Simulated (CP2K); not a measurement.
**PM6 run of C8H16 (cis-2,2-dimethyl-3-hexene)**

Aim: the energy change on altering one bond length of C8H16 (cis-2,2-dimethyl-3-hexene) at PM6, from 2 runs. 

The calculation is run with CP2K 2026.2.

5 further runs of the same task are left out: 4 that didn't finish, 1 set aside as unsound or not needed.

### 1 Starting point

The species is C8H16 (24 atoms), meant as a singlet with charge 0. As SMILES, `CC/C=C\C(C)(C)C`. The coordinates come from a GFN2-xTB relaxation. This is one conformer, not always the lowest.

Some bond lengths: C1–C2 1.529 Å, C2–C3 1.497 Å, C3–C4 1.325 Å, C4–C5 1.514 Å, C5–C6 1.534 Å, C5–C7 1.534 Å, C5–C8 1.534 Å, C1–H9 1.088 Å, C1–H10 1.088 Å, C1–H11 1.088 Å, C2–H12 1.095 Å, C2–H13 1.088 Å, C3–H14 1.085 Å, C4–H15 1.083 Å, C6–H16 1.088 Å, C6–H17 1.088 Å. Some angles: C1–C2–C3 110.6°, C2–C3–C4 130.2°, C3–C4–C5 130.2°, C4–C5–C6 108.3°, C4–C5–C7 110.9°, C4–C5–C8 110.9°, C6–C5–C7 108.1°, C6–C5–C8 108.1°, C7–C5–C8 110.4°, C1–C2–H12 108.8°.

### 2 The energy at PM6

molecule.xyz

```xyz
24

C      1.721640    -1.872610    -1.768350
C      0.757670    -0.687260    -1.834360
C     -0.528420    -1.015490    -1.142410
C     -1.072180    -0.489960    -0.054090
C     -0.578800     0.624320     0.843660
C     -1.580290     0.794890     1.993010
C     -0.501250     1.951570     0.078420
C      0.786880     0.275280     1.449390
H      2.644160    -1.644230    -2.297920
H      1.963870    -2.104510    -0.733670
H      1.273200    -2.754770    -2.220240
H      0.539070    -0.468760    -2.884420
H      1.235920     0.190490    -1.404740
H     -1.065250    -1.826620    -1.623050
H     -2.020350    -0.908650     0.261130
H     -1.261640     1.593090     2.660340
H     -1.658670    -0.122880     2.572220
H     -2.566700     1.045800     1.608230
H     -0.200470     2.752120     0.751540
H      0.213560     1.903540    -0.737160
H     -1.474420     2.200030    -0.339830
H      0.733890    -0.682850     1.962340
H      1.558450     0.211360     0.689330
H      1.080120     1.036110     2.170620
```

calc.inp

```
&GLOBAL
   PROJECT calc
   RUN_TYPE ENERGY
   PRINT_LEVEL MEDIUM
&END
&FORCE_EVAL
   METHOD Quickstep
   &DFT
      # Quickstep
      &QS
         METHOD PM6
         EPS_DEFAULT 1.0E-10
         &SE
            &COULOMB
               CUTOFF [angstrom] 50
               RC_RANGE [angstrom] 0
            &END
            &EXCHANGE
               CUTOFF [angstrom] 50
               RC_RANGE [angstrom] 0
            &END
         &END
      &END
      &POISSON
         PERIODIC NONE
         POISSON_SOLVER ANALYTIC
      &END
      # self-consistent field
      &SCF
         SCF_GUESS ATOMIC
         EPS_SCF 1.0E-06
         MAX_SCF 50
         &OT
            MINIMIZER DIIS
            PRECONDITIONER FULL_ALL
         &END
         &OUTER_SCF
            EPS_SCF 1.0E-06
            MAX_SCF 5
         &END
      &END
      # extra output
      &PRINT
         &MOMENTS
            PERIODIC F
            REFERENCE COM
            MAX_MOMENT 1
         &END
         &MO_CUBES
            NLUMO 1
            NHOMO -1
            WRITE_CUBE F
         &END
         &HIRSHFELD OFF
         &END
      &END
   &END
   &SUBSYS
      &CELL
         ABC 21.2 21.5 21.5
         PERIODIC NONE
      &END
      &TOPOLOGY
         COORD_FILE_NAME molecule.xyz
         COORD_FILE_FORMAT XYZ
         &CENTER_COORDINATES
         &END
      &END
   &END
&END
```

Command:

```sh
$ OMP_NUM_THREADS=1 cp2k.psmp -i calc.inp > calc.out 2>&1
```

What it wrote, cut to the lines that bear on the results:

```text
CP2K| version string:                                       CP2K version 2026.2
[...]
 GLOBAL| Method name                                                        CP2K
[...]
 GLOBAL| Run type                                                         ENERGY
[...]
                             - Atoms:                                         24
[...]
                             - Spherical basis functions:                     48
[...]
 Number of electrons:                                                         48
[...]
     1 OT DIIS     0.15E+00    0.0     0.30195263       -31.2196368689 -3.12E+01
[...]
     7 OT DIIS     0.15E+00    0.0     0.00000092       -44.0216595057 -1.05E-09
  *** SCF run converged in     7 steps ***
  Core-core repulsion energy [eV]:                           5441.89554456250062
  Core Hamiltonian energy [eV]:                             -1897.10508294996066
  Two-electron integral energy [eV]:                        -9485.36147285172410
  Electronic energy [eV]:                                   -6639.78581937582203
  Total energy [eV]:                                        -1197.89027481332209
  Atomic reference energy [eV]:                              1196.99759957186507
  Heat of formation [kcal/mol]:                               -20.58558173496220
[...]
 SE_DIPOLE| Moment [Debye]         -0.24329407      -0.02185827       0.03709873
 SE_DIPOLE| Derivative [a.u.]       0.00000000       0.00000000       0.00000000
 *** WARNING in qs_scf_post_se.F:140 :: Printing of MO cube files not ***
 *** implemented for Semi-Empirical method.                           ***
 ENERGY| Total FORCE_EVAL ( QS ) energy [hartree]            -44.021659505740388
[...]
```

It took 0.89 s on 1 thread of Arm Neoverse V1, shared host.

### 3 The distorted shape

molecule.xyz

```xyz
24

C      1.675111    -2.668941    -1.309217
C      0.711141    -1.483591    -1.375227
C     -0.574949    -1.811821    -0.683277
C     -1.118709    -1.286291     0.405043
C     -0.625329    -0.172011     1.302793
C     -1.626819    -0.001441     2.452143
C     -0.501250     1.951570     0.078420
C      0.740351    -0.521051     1.908523
H      2.597631    -2.440561    -1.838787
H      1.917341    -2.900841    -0.274537
H      1.226671    -3.551101    -1.761107
H      0.492541    -1.265091    -2.425287
H      1.189391    -0.605841    -0.945607
H     -1.111779    -2.622951    -1.163917
H     -2.066879    -1.704981     0.720263
H     -1.308169     0.796759     3.119473
H     -1.705199    -0.919211     3.031353
H     -2.613229     0.249469     2.067363
H     -0.200470     2.752120     0.751540
H      0.213560     1.903540    -0.737160
H     -1.474420     2.200030    -0.339830
H      0.687361    -1.479181     2.421473
H      1.511921    -0.584971     1.148463
H      1.033591     0.239779     2.629753
```

qs.inp

```
&global
   project_name qs
   run_type ENERGY
   print_level MEDIUM
&end global

&force_eval
   method QUICKSTEP
   &dft
      &qs
         method PM6
         eps_default 1.0E-10
         &se
            &coulomb
               cutoff [angstrom] 50
               rc_range [angstrom] 0
            &end coulomb
            &exchange
               cutoff [angstrom] 50
               rc_range [angstrom] 0
            &end exchange
         &end se
      &end qs
      &poisson
         periodic NONE
         poisson_solver ANALYTIC
      &end poisson
      &scf
         scf_guess ATOMIC
         eps_scf 1.0E-06
         max_scf 50
         &ot
            minimizer DIIS
            preconditioner FULL_ALL
         &end ot
         &outer_scf
            eps_scf 1.0E-06
            max_scf 5
         &end outer_scf
      &end scf
      &print
         &moments
            periodic F
            reference COM
            max_moment 1
         &end moments
         &mo_cubes
            nlumo 1
            nhomo -1
            write_cube F
         &end mo_cubes
         &hirshfeld OFF
         &end hirshfeld
      &end print
   &end dft
   &subsys
      &cell
         abc 21.2 22.3 21.5
         periodic NONE
      &end cell
      &topology
         coord_file_name molecule.xyz
         coord_file_format XYZ
         &center_coordinates
         &end center_coordinates
      &end topology
   &end subsys
&end force_eval
```

Command:

```sh
$ OMP_NUM_THREADS=1 cp2k.psmp qs.inp > qs.out
```

What it wrote, cut to the lines that bear on the results:

```text
CP2K| version string:                                       CP2K version 2026.2
[...]
 GLOBAL| Method name                                                        CP2K
[...]
 GLOBAL| Run type                                                         ENERGY
[...]
                             - Atoms:                                         24
[...]
                             - Spherical basis functions:                     48
[...]
 Number of electrons:                                                         48
[...]
     1 OT DIIS     0.15E+00    0.0     0.30407508       -31.2645658676 -3.13E+01
[...]
     8 OT DIIS     0.15E+00    0.0     0.00000081       -43.8715820543 -2.29E-09
  *** SCF run converged in     8 steps ***
  Core-core repulsion energy [eV]:                           5207.44465585036778
  Core Hamiltonian energy [eV]:                             -1890.87542187677855
  Two-electron integral energy [eV]:                        -9020.75138729563878
  Electronic energy [eV]:                                   -6401.25111552459748
  Total energy [eV]:                                        -1193.80645967423061
  Atomic reference energy [eV]:                              1196.99759957186507
  Heat of formation [kcal/mol]:                                73.58944007815946
[...]
 SE_DIPOLE| Moment [Debye]         -0.29052878       1.19182981      -0.41795002
 SE_DIPOLE| Derivative [a.u.]       0.00000000       0.00000000       0.00000000
 *** WARNING in qs_scf_post_se.F:140 :: Printing of MO cube files not ***
 *** implemented for Semi-Empirical method.                           ***
 ENERGY| Total FORCE_EVAL ( QS ) energy [hartree]            -43.871582054309798
[...]
```

Run time: 0.89 s. Hardware: 1 thread of Arm Neoverse V1, shared host.

### 4 Results

At PM6:

| quantity | value |
| --- | --- |
| first shape: total energy | -44.02166 Eh |
| first shape: dipole moment | 0.25 D |
| first shape: heat of formation | -20.6 kcal/mol |
| distorted shape: total energy | -43.87158 Eh |
| distorted shape: dipole moment | 1.30 D |
| distorted shape: heat of formation | 73.6 kcal/mol |
| energy change with the C5–C7 bond stretched from 1.534 to 2.454 Å | 4.084 eV |

In words: One bond (distorted shape) is far stretched, which a spin-restricted single reference describes badly. With the C5–C7 bond stretched from 1.534 to 2.454 Å the energy rises by 4.08 eV (394 kJ/mol). The first shape isn't relaxed at this level, so the change isn't measured from a minimum. A restricted reference can't describe the breaking bond well at this length.
